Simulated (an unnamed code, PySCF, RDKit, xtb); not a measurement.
# Isomers of GeSi2NH7O, a sample narrowed down, part 2 of 2

Which of a sample of isomers of GeSi2NH7O is the most stable in the gas at 298.15 K, and what are its properties? The sample is small against all isomers, and the most stable one of this formula need not be in it.

xtb, the unnamed code and PySCF; isolated molecules. The steps go on from the part before.

### Step 9. Energies at the top level

Each finalist gets a single point at CCSD(T)/def2-SVP + MP2/def2-TZVPP - MP2/def2-SVP.

c815b, CCSD(T)/def2-SVP:

Input file input.yaml:

```yaml
crystal:
  periodic: [false, false, false]
  atoms:
    - {symbol: Ge, position_ang: [0.523482, 1.617056, 1.256821]}
    - {symbol: "N", position_ang: [-0.888302, 0.581273, -0.076841]}
    - {symbol: O, position_ang: [1.358481, -0.820628, -0.798007]}
    - {symbol: Si, position_ang: [-0.014850, -0.222410, -1.449726]}
    - {symbol: Si, position_ang: [2.097512, -0.164419, 0.609370]}
    - {symbol: H, position_ang: [-1.530176, 1.316270, -0.378664]}
    - {symbol: H, position_ang: [-1.430443, -0.060839, 0.503781]}
    - {symbol: H, position_ang: [0.165784, 0.855017, -2.456660]}
    - {symbol: H, position_ang: [-0.852285, -1.331233, -1.981441]}
    - {symbol: H, position_ang: [2.264167, -1.329178, 1.539321]}
    - {symbol: H, position_ang: [3.482661, 0.275886, 0.243540]}
    - {symbol: H, position_ang: [1.021512, 2.381007, -0.061123]}
basis:
  gaussian:
    orbitals: def2-SVP
correlation:
  method: ccsd_t
  frozen_orbitals: {O: 1, Ge: 9, "N": 1, H: 0, Si: 5}
```

Command:

```
$ dft run input.yaml --threads 2 --pin off --max-ram 6090MiB --events-out events.jsonl --progress --plain --runs-dir runs
```

What it wrote, shortened:

```text
Warning: RAYON_NUM_THREADS=2 ignored (pool sized by the plan → 2); use --threads N
Functional definition: HF
  name "HF"
[...]
1278 factors; integrals over basis functions are off by at most 1.2e-3 eV
[...]
mean field -75815.43224289 eV, -2786.1657453805 hartree, gradient 1.7e-6 eV, S^2 0.000000; 0 other end points of the search recorded, 0 dependent functions left out
21 core orbitals not correlated: weight in the atoms' cores, before any rotation towards them, 1.000 or more for the frozen orbitals, at most 0.000 for the correlated occupied ones
reference -75815.43224289 eV, -2786.1657453805 hartree; 20, 20 occupied and 90, 90 virtual orbitals, 1278 factors
second order -21.01822183 eV of doubles, -0.00000000 eV of singles
cycle   1  -21.50805307 eV  change   -4.9e-1 eV  update   1.2e-1
[...]
cycle   9  -22.33322803 eV  change   -3.1e-5 eV  update   4.5e-5
perturbative correction -0.64594336 eV, -0.0237379807 hartree
Total energy: -75838.41141428 eV, -2787.0102143532 hartree
```

Wall time 30 s (2 threads of Arm Neoverse V2, shared host); peak memory 0.78 GiB.

### Step 10. c815b at MP2/def2-TZVPP

Edit input.yaml of step 9 so:

```diff
@@ -1 +1,4 @@
+basis:
+  gaussian:
+    orbitals: def2-TZVPP
 crystal:
@@ -4,3 +7,3 @@
     - {symbol: Ge, position_ang: [0.523482, 1.617056, 1.256821]}
-    - {symbol: "N", position_ang: [-0.888302, 0.581273, -0.076841]}
+    - {symbol: N, position_ang: [-0.888302, 0.581273, -0.076841]}
     - {symbol: O, position_ang: [1.358481, -0.820628, -0.798007]}
@@ -15,7 +18,4 @@
     - {symbol: H, position_ang: [1.021512, 2.381007, -0.061123]}
-basis:
-  gaussian:
-    orbitals: def2-SVP
 correlation:
-  method: ccsd_t
+  method: mp2
   frozen_orbitals: {O: 1, Ge: 9, "N": 1, H: 0, Si: 5}
```

Command:

```
$ dft run input.yaml --threads 2 --pin off --max-ram 6090MiB --events-out events.jsonl --progress --plain --runs-dir runs
```

What it wrote, shortened:

```text
Warning: RAYON_NUM_THREADS=2 ignored (pool sized by the plan → 2); use --threads N
[... 2 set-up lines as earlier in the session ...]
[...]
1725 factors; integrals over basis functions are off by at most 8.4e-4 eV
[...]
mean field -75832.90063802 eV, -2786.8076970611 hartree, gradient 2.4e-6 eV, S^2 0.000000; 0 other end points of the search recorded, 0 dependent functions left out
21 core orbitals not correlated: weight in the atoms' cores, before any rotation towards them, 1.000 or more for the frozen orbitals, at most 0.000 for the correlated occupied ones
reference -75832.90063802 eV, -2786.8076970611 hartree; 20, 20 occupied and 251, 251 virtual orbitals, 1725 factors
second order -25.63988873 eV of doubles, -0.00000000 eV of singles
Total energy: -75858.54052675 eV, -2787.7499455925 hartree
```

Wall time 14 s (2 threads of Arm Neoverse V2, shared host); peak memory 0.9 GiB.

### Step 11. c336d at CCSD(T)/def2-SVP

Input file input.yaml:

```yaml
crystal:
  periodic: [false, false, false]
  atoms:
    - symbol: Ge
      position_ang: [0.958579, -2.172949, -1.113658]
    - symbol: N
      position_ang: [1.193068, -0.407497, -0.490323]
    - symbol: O
      position_ang: [1.018480, -3.082192, 0.418849]
    - symbol: Si
      position_ang: [1.221622, 0.866435, -1.701593]
    - symbol: Si
      position_ang: [1.308593, 0.029576, 1.203388]
    - symbol: H
      position_ang: [1.261200, -2.636351, 1.241234]
    - symbol: H
      position_ang: [2.532979, 1.584413, -1.712872]
    - symbol: H
      position_ang: [0.145492, 1.876176, -1.454534]
    - symbol: H
      position_ang: [0.998501, 0.225624, -3.033695]
    - symbol: H
      position_ang: [2.066264, -1.023044, 1.955094]
    - symbol: H
      position_ang: [-0.034568, 0.159812, 1.845379]
    - symbol: H
      position_ang: [2.041489, 1.323774, 1.344961]
basis:
  gaussian:
    orbitals: def2-SVP
correlation:
  method: ccsd_t
  frozen_orbitals: {O: 1, Ge: 9, "N": 1, H: 0, Si: 5}
```

Command:

```
$ dft run input.yaml --threads 2 --pin off --max-ram 6090MiB --events-out events.jsonl --progress --plain --runs-dir runs
```

What it wrote, shortened:

```text
Warning: RAYON_NUM_THREADS=2 ignored (pool sized by the plan → 2); use --threads N
[... 2 set-up lines as earlier in the session ...]
[...]
1275 factors; integrals over basis functions are off by at most 1.2e-3 eV
[...]
mean field -75814.82393410 eV, -2786.1433904448 hartree, gradient 1.6e-6 eV, S^2 0.000000; 0 other end points of the search recorded, 0 dependent functions left out
21 core orbitals not correlated: weight in the atoms' cores, before any rotation towards them, 1.000 or more for the frozen orbitals, at most 0.000 for the correlated occupied ones
reference -75814.82393410 eV, -2786.1433904448 hartree; 20, 20 occupied and 90, 90 virtual orbitals, 1275 factors
second order -21.03869990 eV of doubles, -0.00000000 eV of singles
cycle   1  -21.42429566 eV  change   -3.9e-1 eV  update   1.3e-1
[...]
cycle  10  -22.32328712 eV  change   -1.9e-6 eV  update   1.5e-5
perturbative correction -0.66675735 eV, -0.0245028806 hartree
Total energy: -75837.81397857 eV, -2786.9882589958 hartree
```

Wall time 30 s (2 threads of Arm Neoverse V2, shared host); peak memory 0.77 GiB.

### Step 12. Putting it together

Energies in kcal/mol from c713a; G adds the thermal terms to the CCSD(T)/def2-SVP + MP2/def2-TZVPP - MP2/def2-SVP energy. The columns left of the relaxed level are at the tight-binding geometries.

```tsv
label	SMILES	spin	GFN2-xTB	HF/STO-3G	r2SCAN-D4/def2-SVP	PBE0-D4/def2-SVP	HF/def2-SVP	MP2/def2-SVP	CCSD(T)/def2-SVP + MP2/def2-TZVPP - MP2/def2-SVP	G	share at equilibrium	T1
c713a	[SiH3]O[SiH2][NH][GeH]	singlet	0.0	0.0	0.0	0.0	0.0	0.0	0.0	0.0	89.4 %	0.014
c557a	[SiH3][NH][Ge][O][SiH3]	singlet	-2.1	-15.5	-2.3	-1.0	1.8	-2.0	1.4	1.6	6.2 %	0.015
c557b	[SiH3][NH][Ge][O][SiH3]	singlet	-1.3	-15.7	-2.5	1.0	3.4	0.5	2.8	2.0	3.3 %	0.014
c815b	[NH2]1[SiH2][O][SiH2][GeH]1 ‡	singlet	17.4	-7.2	-4.5	-7.9	5.6	-1.9	-1.5	2.6	1.1 %	0.013
c336d	[OH][Ge][N]([SiH3])[SiH3]	singlet	19.9	-4.9	9.4	11.1	19.7	11.7	13.8	13.5	< 0.1 %	0.015
```

‡ marks the bonded skeleton alone, with all bonds drawn single: no Lewis structure was assigned that passes a check against the bond lengths.

Lowest found: c713a, `[SiH3]O[SiH2][NH][GeH]`, a singlet. Bond lengths: Ge1–N2 1.841 Å, O3–Si4 1.659 Å, N2–Si5 1.746 Å, O3–Si5 1.647 Å, Si4–H6 1.493 Å, Si4–H7 1.490 Å, Si4–H8 1.495 Å, Si5–H9 1.495 Å, Si5–H10 1.491 Å, N2–H11 1.018 Å, Ge1–H12 1.604 Å. Some angles: Ge1–N2–Si5 125.9°, Si4–O3–Si5 150.2°, N2–Si5–O3 107.6°, Ge1–N2–H11 117.5°, Si5–N2–H11 116.6°, N2–Ge1–H12 93.1°, O3–Si4–H6 108.5°, O3–Si4–H7 109.6°, O3–Si4–H8 110.6°, N2–Si5–H9 110.8°.

```xyz
12

Ge   -1.9173   -0.1892    0.8425
N    -0.3901   -0.9886    0.1967
O     1.0624   -0.0411    2.3157
Si    0.4616    0.2634    3.8321
Si    1.1667   -1.0095    0.9879
H     1.6066    0.3615    4.7851
H    -0.2855    1.5521    3.8230
H    -0.4437   -0.8420    4.2709
H     1.5373   -2.3995    1.3952
H     2.2232   -0.4715    0.0840
H    -0.4513   -1.4628   -0.7022
H    -2.7881   -0.6248   -0.4316
```

### Step 13. Density, orbitals and dipole (PBE0/def2-SVPD)

Input file input.yaml:

```yaml
crystal:
  periodic: [false, false, false]
  atoms:
    - {symbol: Ge, position_ang: [-1.917321, -0.189188, 0.842461]}
    - {symbol: N, position_ang: [-0.390149, -0.988601, 0.196675]}
    - {symbol: O, position_ang: [1.062395, -0.041121, 2.315675]}
    - {symbol: Si, position_ang: [0.461580, 0.263441, 3.832145]}
    - {symbol: Si, position_ang: [1.166675, -1.009458, 0.987874]}
    - {symbol: H, position_ang: [1.606598, 0.361471, 4.785053]}
    - {symbol: H, position_ang: [-0.285542, 1.552140, 3.822997]}
    - {symbol: H, position_ang: [-0.443686, -0.842026, 4.270920]}
    - {symbol: H, position_ang: [1.537269, -2.399519, 1.395206]}
    - {symbol: H, position_ang: [2.223240, -0.471502, 0.083988]}
    - {symbol: H, position_ang: [-0.451275, -1.462774, -0.702204]}
    - {symbol: H, position_ang: [-2.788066, -0.624804, -0.431636]}
basis:
  gaussian: {orbitals: def2-SVPD}
hamiltonian: {xc: {name: PBE0}}
output: {forces: true, orbitals: {seedname: orbitals}}
```

Command:

```
$ dft run input.yaml --threads 2 --pin off --max-ram 6090MiB --events-out events.jsonl --progress --plain --runs-dir runs
```

What it wrote, shortened:

```text
Warning: RAYON_NUM_THREADS=2 ignored (pool sized by the plan → 2); use --threads N
[... 2 set-up lines as earlier in the session ...]
[...]
1797 factors; integrals over basis functions are off by at most 1.2e-3 eV
[...]
mean field -75894.53680293 eV, -2789.0727843431 hartree, gradient 2.5e-5 eV, S^2 0.000000; 0 other end points of the search recorded, 0 dependent functions left out
[...]
Atom 7 at    -0.443686    -0.842026     4.270920 Å, force     0.013192     0.010464    -0.027026 eV/Å
Atom 8 at     1.537269    -2.399519     1.395206 Å, force    -0.018812     0.017849     0.007829 eV/Å
Atom 9 at     2.223240    -0.471502     0.083988 Å, force    -0.009132     0.022898     0.010020 eV/Å
Atom 10 at    -0.451275    -1.462774    -0.702204 Å, force     0.002904     0.047001     0.093961 eV/Å
Atom 11 at    -2.788066    -0.624804    -0.431636 Å, force     0.008054     0.000072     0.007134 eV/Å
Dipole moment:     0.007422    -0.142555    -0.145603 e Å
```

Run time: 9.6 s. Hardware: 2 threads of Arm Neoverse V2, shared host; peak memory 0.62 GiB.

### Step 14. Electronic excitations (TD-PBE0/def2-SVPD)

An in-house driver calls PySCF's response routines at TD-PBE0/def2-SVPD; it has no typed input.

What it wrote:

```text
coarse grid: 47848 points
cycle   1  E = -2788.9465712756  dE = -4.434e-01  |g| = 8.282e-01  |ddm| = 4.228e+00
cycle   2  E = -2788.6469522764  dE =  2.996e-01  |g| = 1.442e+00  |ddm| = 2.293e+00
cycle   3  E = -2789.0693107519  dE = -4.224e-01  |g| = 1.197e-01  |ddm| = 1.549e+00
cycle   4  E = -2789.0722159461  dE = -2.905e-03  |g| = 5.799e-02  |ddm| = 2.253e-01
cycle   5  E = -2789.0727685418  dE = -5.526e-04  |g| = 2.532e-02  |ddm| = 7.628e-02
cycle   6  E = -2789.0728965968  dE = -1.281e-04  |g| = 3.893e-03  |ddm| = 2.640e-02
cycle   7  E = -2789.0728999690  dE = -3.372e-06  |g| = 6.479e-04  |ddm| = 6.326e-03
final grid: 96696 points
cycle   8  E = -2789.0728646702  dE = -2.231e-08  |g| = 7.818e-04  |ddm| = 5.111e-03
cycle   9  E = -2789.0728645108  dE =  1.594e-07  |g| = 1.189e-03  |ddm| = 2.303e-03
cycle  10  E = -2789.0728647946  dE = -2.839e-07  |g| = 2.019e-04  |ddm| = 1.264e-03
cycle  11  E = -2789.0728648037  dE = -9.028e-09  |g| = 2.161e-05  |ddm| = 2.534e-04
cycle  12  E = -2789.0728648037  dE = -9.231e-11  |g| = 3.527e-06  |ddm| = 3.001e-05
converged SCF energy = -2789.0728648037

Static polarisability (au): isotropic 98.135, principal 78.526 101.525 114.353

Singlet excitations
state   eV       nm        f      main configurations
  1   3.4359    360.8   0.01494   H->L 0.99
  2   5.2087    238.0   0.07664   H-1->L 0.94
  3   5.7121    217.1   0.11225   H->L+1 0.90
  4   5.7775    214.6   0.00656   H-2->L 0.74, H-4->L 0.17
  5   5.9116    209.7   0.02507   H->L+2 0.76, H-3->L 0.15
  6   5.9935    206.9   0.05617   H-3->L 0.59, H->L+2 0.18, H-2->L 0.13
  7   6.2018    199.9   0.00854   H-4->L 0.72, H-3->L 0.17, H-2->L 0.08
  8   6.4446    192.4   0.04657   H->L+3 0.81, H->L+5 0.12

Triplet excitations (Tamm-Dancoff, eV): 2.2895 4.0151 4.8595
```

The roots found:

```tsv
excited state	energy (eV)	strength
1	3.436	0.0149
2	5.209	0.0766
3	5.712	0.1123
4	5.777	0.0066
5	5.912	0.0251
6	5.994	0.0562
7	6.202	0.0085
8	6.445	0.0466
```

### Step 15. NMR shieldings (GIAO PBE0/pcSseg-1)

An in-house driver calls PySCF's response routines at GIAO PBE0/pcSseg-1; it has no typed input.

What it wrote:

```text
coarse grid: 47848 points
cycle   1  E = -2789.1961148947  dE = -4.885e-01  |g| = 1.137e+00  |ddm| = 3.274e+00
cycle   2  E = -2788.8679262845  dE =  3.282e-01  |g| = 1.657e+00  |ddm| = 1.758e+00
cycle   3  E = -2789.3352813679  dE = -4.674e-01  |g| = 2.726e-01  |ddm| = 1.379e+00
cycle   4  E = -2789.3502232515  dE = -1.494e-02  |g| = 8.370e-02  |ddm| = 2.541e-01
cycle   5  E = -2789.3510826013  dE = -8.593e-04  |g| = 3.869e-02  |ddm| = 7.417e-02
cycle   6  E = -2789.3513643776  dE = -2.818e-04  |g| = 7.269e-03  |ddm| = 2.847e-02
cycle   7  E = -2789.3513729182  dE = -8.541e-06  |g| = 1.513e-03  |ddm| = 7.448e-03
final grid: 96696 points
cycle   8  E = -2789.3513773153  dE =  2.663e-07  |g| = 1.954e-03  |ddm| = 3.570e-03
cycle   9  E = -2789.3513758189  dE =  1.496e-06  |g| = 3.351e-03  |ddm| = 4.182e-03
cycle  10  E = -2789.3513781202  dE = -2.301e-06  |g| = 3.804e-04  |ddm| = 2.488e-03
cycle  11  E = -2789.3513781494  dE = -2.919e-08  |g| = 6.481e-05  |ddm| = 3.541e-04
cycle  12  E = -2789.3513781501  dE = -6.917e-10  |g| = 1.077e-05  |ddm| = 5.023e-05
converged SCF energy = -2789.3513781501

GIAO shielding tensors (ppm)
atom      isotropic    diamagn.    paramagn.     s11        s22        s33       span
  0 Ge     564.287    2756.271   -2191.985   -780.285   1012.046   1461.098   2241.383
  1 N       63.301     329.061    -265.760   -150.860    112.290    228.473    379.333
  2 O      320.096     397.908     -77.811    256.351    333.540    370.399    114.048
  3 Si     387.890     876.565    -488.675    344.339    359.587    459.744    115.405
  4 Si     380.132     879.258    -499.126    356.617    367.406    416.373     59.756
  5 H       26.148      25.761       0.387     22.769     24.472     31.204      8.435
  6 H       26.240      27.906      -1.665     22.943     24.868     30.911      7.968
  7 H       26.216      27.187      -0.971     23.160     24.807     30.682      7.522
  8 H       25.685      27.982      -2.297     22.575     23.810     30.671      8.097
  9 H       25.792      29.592      -3.801     22.482     23.737     31.156      8.674
 10 H       24.069      33.985      -9.917     19.236     21.151     31.818     12.582
 11 H       22.663      28.918      -6.256     16.858     19.678     31.452     14.595
```

Isotropic shieldings, averaged over atoms that the bond graph makes equivalent (absolute, not shifts):

```tsv
atoms	shielding (ppm)
Ge1	564.3
N2	63.3
O3	320.1
Si4	387.9
Si5	380.1
H6, H7, H8	26.20
H9, H10	25.74
H11	24.07
H12	22.66
```

### Step 16. The cation at the same geometry (PBE0/def2-SVPD)

Edit input.yaml of step 13 so:

```diff
@@ -17,3 +17,4 @@
   gaussian: {orbitals: def2-SVPD}
+magnetization: {spin_polarized: true, initial_magnetization: 1}
 hamiltonian: {xc: {name: PBE0}}
-output: {forces: true, orbitals: {seedname: orbitals}}
+total_charge: 1
```

Command:

```
$ dft run input.yaml --threads 2 --pin off --max-ram 6090MiB --events-out events.jsonl --progress --plain --runs-dir runs
```

What it wrote, shortened:

```text
Warning: RAYON_NUM_THREADS=2 ignored (pool sized by the plan → 2); use --threads N
[... 2 set-up lines as earlier in the session ...]
[...]
1742 factors; their error is unknown
[...]
mean field -75885.66737746 eV, -2788.7468389691 hartree, gradient 9.4e-6 eV, S^2 0.762233; 6 other end points of the search recorded, 0 dependent functions left out
reference -75885.66742057 eV, -2788.7468405531 hartree; 41, 40 occupied and 144, 145 virtual orbitals, 1742 factors
Total energy: -75885.66742057 eV, -2788.7468405531 hartree
```

Wall time 29 s (2 threads of Arm Neoverse V2, shared host); peak memory 0.95 GiB.

Difference from the parent: 8.87 eV.

### Step 17. The anion at the same geometry (PBE0/def2-SVPD)

Input file input.yaml:

```yaml
basis:
  gaussian: {orbitals: def2-SVPD}
crystal:
  periodic: [false, false, false]
  atoms:
    - symbol: Ge
      position_ang: [-1.917321, -0.189188, 0.842461]
    - symbol: "N"
      position_ang: [-0.390149, -0.988601, 0.196675]
    - symbol: O
      position_ang: [1.062395, -0.041121, 2.315675]
    - symbol: Si
      position_ang: [0.461580, 0.263441, 3.832145]
    - symbol: Si
      position_ang: [1.166675, -1.009458, 0.987874]
    - symbol: H
      position_ang: [1.606598, 0.361471, 4.785053]
    - symbol: H
      position_ang: [-0.285542, 1.552140, 3.822997]
    - symbol: H
      position_ang: [-0.443686, -0.842026, 4.270920]
    - symbol: H
      position_ang: [1.537269, -2.399519, 1.395206]
    - symbol: H
      position_ang: [2.223240, -0.471502, 0.083988]
    - symbol: H
      position_ang: [-0.451275, -1.462774, -0.702204]
    - symbol: H
      position_ang: [-2.788066, -0.624804, -0.431636]
total_charge: -1
magnetization: {spin_polarized: true, initial_magnetization: 1}
hamiltonian: {xc: {name: PBE0}}
scf: {lower_state_search: "off"}
```

Command:

```
$ dft run input.yaml --threads 2 --pin off --max-ram 6090MiB --events-out events.jsonl --progress --plain --runs-dir runs
```

What it wrote, shortened:

```text
Warning: RAYON_NUM_THREADS=2 ignored (pool sized by the plan → 2); use --threads N
[... 2 set-up lines as earlier in the session ...]
[...]
1742 factors; their error is unknown
[...]
mean field -75894.82057817 eV, -2789.0832128907 hartree, gradient 5.7e-6 eV, S^2 0.755634; 0 other end points of the search recorded, 0 dependent functions left out
reference -75894.82062136 eV, -2789.0832144779 hartree; 42, 41 occupied and 143, 144 virtual orbitals, 1742 factors
Total energy: -75894.82062136 eV, -2789.0832144779 hartree
Checks for a lower state left out: stability, starts, cluster_reference, orbital_swaps, neighbouring_geometries, increment
```

Wall time 10 s (2 threads of Arm Neoverse V2, shared host); peak memory 0.77 GiB.

Parent less the species with the added electron: 0.28 eV.

### Step 18. The triplet at the same geometry (PBE0/def2-SVPD)

Input file input.yaml:

```yaml
crystal:
  periodic: [false, false, false]
  atoms:
    - {symbol: Ge, position_ang: [-1.917321, -0.189188, 0.842461]}
    - {symbol: N, position_ang: [-0.390149, -0.988601, 0.196675]}
    - {symbol: O, position_ang: [1.062395, -0.041121, 2.315675]}
    - {symbol: Si, position_ang: [0.461580, 0.263441, 3.832145]}
    - {symbol: Si, position_ang: [1.166675, -1.009458, 0.987874]}
    - {symbol: H, position_ang: [1.606598, 0.361471, 4.785053]}
    - {symbol: H, position_ang: [-0.285542, 1.552140, 3.822997]}
    - {symbol: H, position_ang: [-0.443686, -0.842026, 4.270920]}
    - {symbol: H, position_ang: [1.537269, -2.399519, 1.395206]}
    - {symbol: H, position_ang: [2.223240, -0.471502, 0.083988]}
    - {symbol: H, position_ang: [-0.451275, -1.462774, -0.702204]}
    - {symbol: H, position_ang: [-2.788066, -0.624804, -0.431636]}
basis:
  gaussian: {orbitals: def2-SVPD}
hamiltonian: {xc: pbe0}
magnetization: {spin_polarized: true, initial_magnetization: 2}
```

Command:

```
$ dft run input.yaml --threads 2 --pin off --max-ram 6090MiB --events-out events.jsonl --progress --plain --runs-dir runs
```

What it wrote, shortened:

```text
Warning: RAYON_NUM_THREADS=2 ignored (pool sized by the plan → 2); use --threads N
[... 2 set-up lines as earlier in the session ...]
[...]
1742 factors; their error is unknown
[...]
mean field -75892.17966227 eV, -2788.9861610213 hartree, gradient 1.3e-5 eV, S^2 2.003975; 0 other end points of the search recorded, 0 dependent functions left out
reference -75892.17970552 eV, -2788.9861626109 hartree; 42, 40 occupied and 143, 145 virtual orbitals, 1742 factors
Total energy: -75892.17970552 eV, -2788.9861626109 hartree
```

Run time: 16 s. Hardware: 2 threads of Arm Neoverse V2, shared host; peak memory 0.89 GiB.

It lies 2.36 eV above the singlet.

### Step 19. Results

The summary covers parts 1 to 2.

| quantity | value |
| --- | --- |
| lowest structure found | [SiH3]O[SiH2][NH][GeH], singlet |
| next finalist | [SiH3][NH][Ge][O][SiH3], singlet, 1.6 kcal/mol higher in G |
| share at equilibrium, among the finalists | 89.4 % |
| funnel | 79 starts, 67 minima at GFN2-xTB, 12 screening runs, 5 relaxed, 5 ranked |
| dipole moment (PBE0/def2-SVPD) | 0.98 D |
| HOMO energy (PBE0/def2-SVPD) | -6.76 eV |
| LUMO energy (PBE0/def2-SVPD) | -2.03 eV |
| HOMO–LUMO gap (PBE0/def2-SVPD) | 4.73 eV |
| lowest excitation (TD-PBE0/def2-SVPD) | 3.44 eV (f = 0.015) |
| strongest of the states computed, same level | 5.71 eV (f = 0.112) |
| lowest triplet excitation, same level, Tamm-Dancoff | 2.29 eV |
| vertical ionisation energy | 8.87 eV |
| vertical electron affinity | 0.28 eV |
| vertical triplet less singlet | +2.36 eV |

The lowest structure found is `[SiH3]O[SiH2][NH][GeH]`. The margin, 1.6 kcal/mol, is modest. With 7 minima in the window unscreened, the next finalist need not be the second lowest, and margin and share hold for the finalists alone. The thermal terms turn the order: in electronic energy alone `[NH2]1[SiH2][O][SiH2][GeH]1` ‡ is lowest. They come from GFN2-xTB, so the order rests on a rough term. With modes this soft, harmonic terms can't settle so small a difference. HF/def2-SVP already puts its bonding pattern lowest among the structures in one piece; GFN2-xTB and MP2/def2-SVP favour the singlet [SiH3][NH][Ge][O][SiH3]; HF/STO-3G favours the singlet [SiH3][NH][Ge][O][SiH3]; r2SCAN-D4/def2-SVP and PBE0-D4/def2-SVP favour the singlet [NH2]1[SiH2][O][SiH2][GeH]1 ‡. 7 minima inside the window were never screened. The search is not exhaustive (a finite list of starts, one conformer a finalist), so a lower isomer can't be ruled out.

‡ marks the bonded skeleton alone, with all bonds drawn single: no Lewis structure was assigned that passes a check against the bond lengths.
